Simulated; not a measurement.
# ClH₂MgN + H₂: a complex and its separated parts

Aim: how far the complex at one end of a reaction step lies below its separated, relaxed parts, level by level.

Computed with an electronic-structure code, Gaussian basis. Level: PBE0-D4/def2-TZVP structures, single points in def2-TZVPP, no counterpoise correction.

Levels: SPW92, PBE-D4, BLYP-D4, r2SCAN-D4, B97M-V, PBE0-D4, B3LYP-D4, r2SCAN0-D4, BHLYP-D4, CAM-B3LYP-D4, wB97X-V, wB97M-V, B2PLYP, PBE-QIDH, RPA on PBE, Hartree-Fock, MP2, CCSD, CCSD(T).

Cores are frozen in the correlated methods. The outer core shell of Li, Na, Mg and K is correlated. B3LYP uses VWN-RPA correlation. B2PLYP carries no dispersion term here.

21 further runs of the same task are left out: 21 set aside as unsound or not needed.

## (1) The system as given

The complex: 7 atoms, charge 0, spin multiplicity 1.

Atoms are counted from 1 here; the program's logs count them from 0.

Bond lengths: Mg1–Cl3 2.193 Å, Mg1–N5 1.878 Å, H2–H4 0.754 Å, N5–H6 1.009 Å, N5–H7 1.009 Å. Angles: Cl3–Mg1–N5 170.6°, Mg1–N5–H6 126.0°, Mg1–N5–H7 127.0°, H6–N5–H7 107.1°.

Geometry (Å):

```mol
ClH4MgN
  3D, bonds by distance, orders not assigned

  7  5  0  0  0  0  0  0  0  0999 V2000
   -0.8047    0.0664   -0.2738 Mg  0  0
    0.5435   -1.6199   -1.0762 H   0  0
   -2.3367   -0.7942   -1.5854 Cl  0  0
    1.0341   -1.2909   -0.6080 H   0  0
    0.2905    1.0091    0.9260 N   0  0
    0.0192    1.8169    1.4663 H   0  0
    1.2541    0.8126    1.1511 H   0  0
  1  3  8  0
  1  5  8  0
  2  4  8  0
  5  6  8  0
  5  7  8  0
M  END
```

Its parts: ClH₂MgN holds atoms 1, 3, 5, 6, 7; H₂ holds atoms 2, 4. Each part counts its atoms afresh in its own runs.

## (2) Relaxing ClH₂MgN alone

File relax-a/in.yaml:

```yaml
crystal:
  periodic: [false, false, false]
  atoms:
    - {symbol: Mg, position_ang: [-0.804685, 0.066428, -0.273795]}
    - {symbol: Cl, position_ang: [-2.336732, -0.794236, -1.585414]}
    - {symbol: N, position_ang: [0.290490, 1.009135, 0.925958]}
    - {symbol: H, position_ang: [0.019151, 1.816909, 1.466341]}
    - {symbol: H, position_ang: [1.254058, 0.812585, 1.151097]}
basis:
  gaussian: {orbitals: def2-TZVP}
hamiltonian: {xc: pbe0, dispersion: d4}
relax: {f_tol: 0.005, max_steps: 200}
```

No record of the launch command was kept for these runs.

After this run come: Relaxing H₂ alone; wB97M-V/def2-TZVPP; CCSD(T)/def2-TZVPP; Vibrations of ClH₂MgN; Vibrations of H₂.

Q: Predict the outcome of this session. Wanted: complex less parts, CCSD(T)/def2-TZVPP; with zero-point energy; largest T1 diagnostic.

As calculated:

| quantity | value |
| --- | --- |
| complex less parts, CCSD(T)/def2-TZVPP | -0.118 eV |
| with zero-point energy | -0.025 eV |
| largest T1 diagnostic | 0.008 |

In words: At CCSD(T) the complex lies 0.118 eV below its parts. Among the functionals B3LYP-D4 lands nearest to CCSD(T) (+0.004 eV) and SPW92 farthest (-0.124 eV). wB97M-V is as near within the digits shown. By rung, the mean size of the error is: LDA 0.124, GGA 0.022, meta-GGA 0.015, hybrid 0.016, range-separated hybrid 0.008, double hybrid 0.017 eV. PBE-D4 gives a relative energy 0.025 eV too low, an error of 21 % of the reference. No counterpoise was applied, and triple zeta lacks some correlation, so the CCSD(T) reference has a basis error of its own, and close matches with it are partly luck.

Cost: 135 of the runs behind this (inputs of 2 to 7 atoms) took 0.1 to 68 s of wall time each (median 1.6 s), on 2 threads (processor not recorded). Among them: PBE-D4/def2-TZVPP (7 runs, 2 to 7 atoms), 0.1 to 1.6 s each; B3LYP-D4/def2-TZVPP (7 runs, 2 to 7 atoms), 0.15 to 1.8 s each; r2SCAN-D4/def2-TZVPP (7 runs, 2 to 7 atoms), 0.3 to 2.5 s each; r2SCAN0-D4/def2-TZVPP (7 runs, 2 to 7 atoms), 0.3 to 3.2 s each; wB97M-V/def2-TZVPP (7 runs, 2 to 7 atoms), 0.25 to 5 s each; PBE0-D4/def2-TZVP (2 runs, 7 atoms), 23 to 68 s each. Each time covers all that its run computed. The program was a development build.
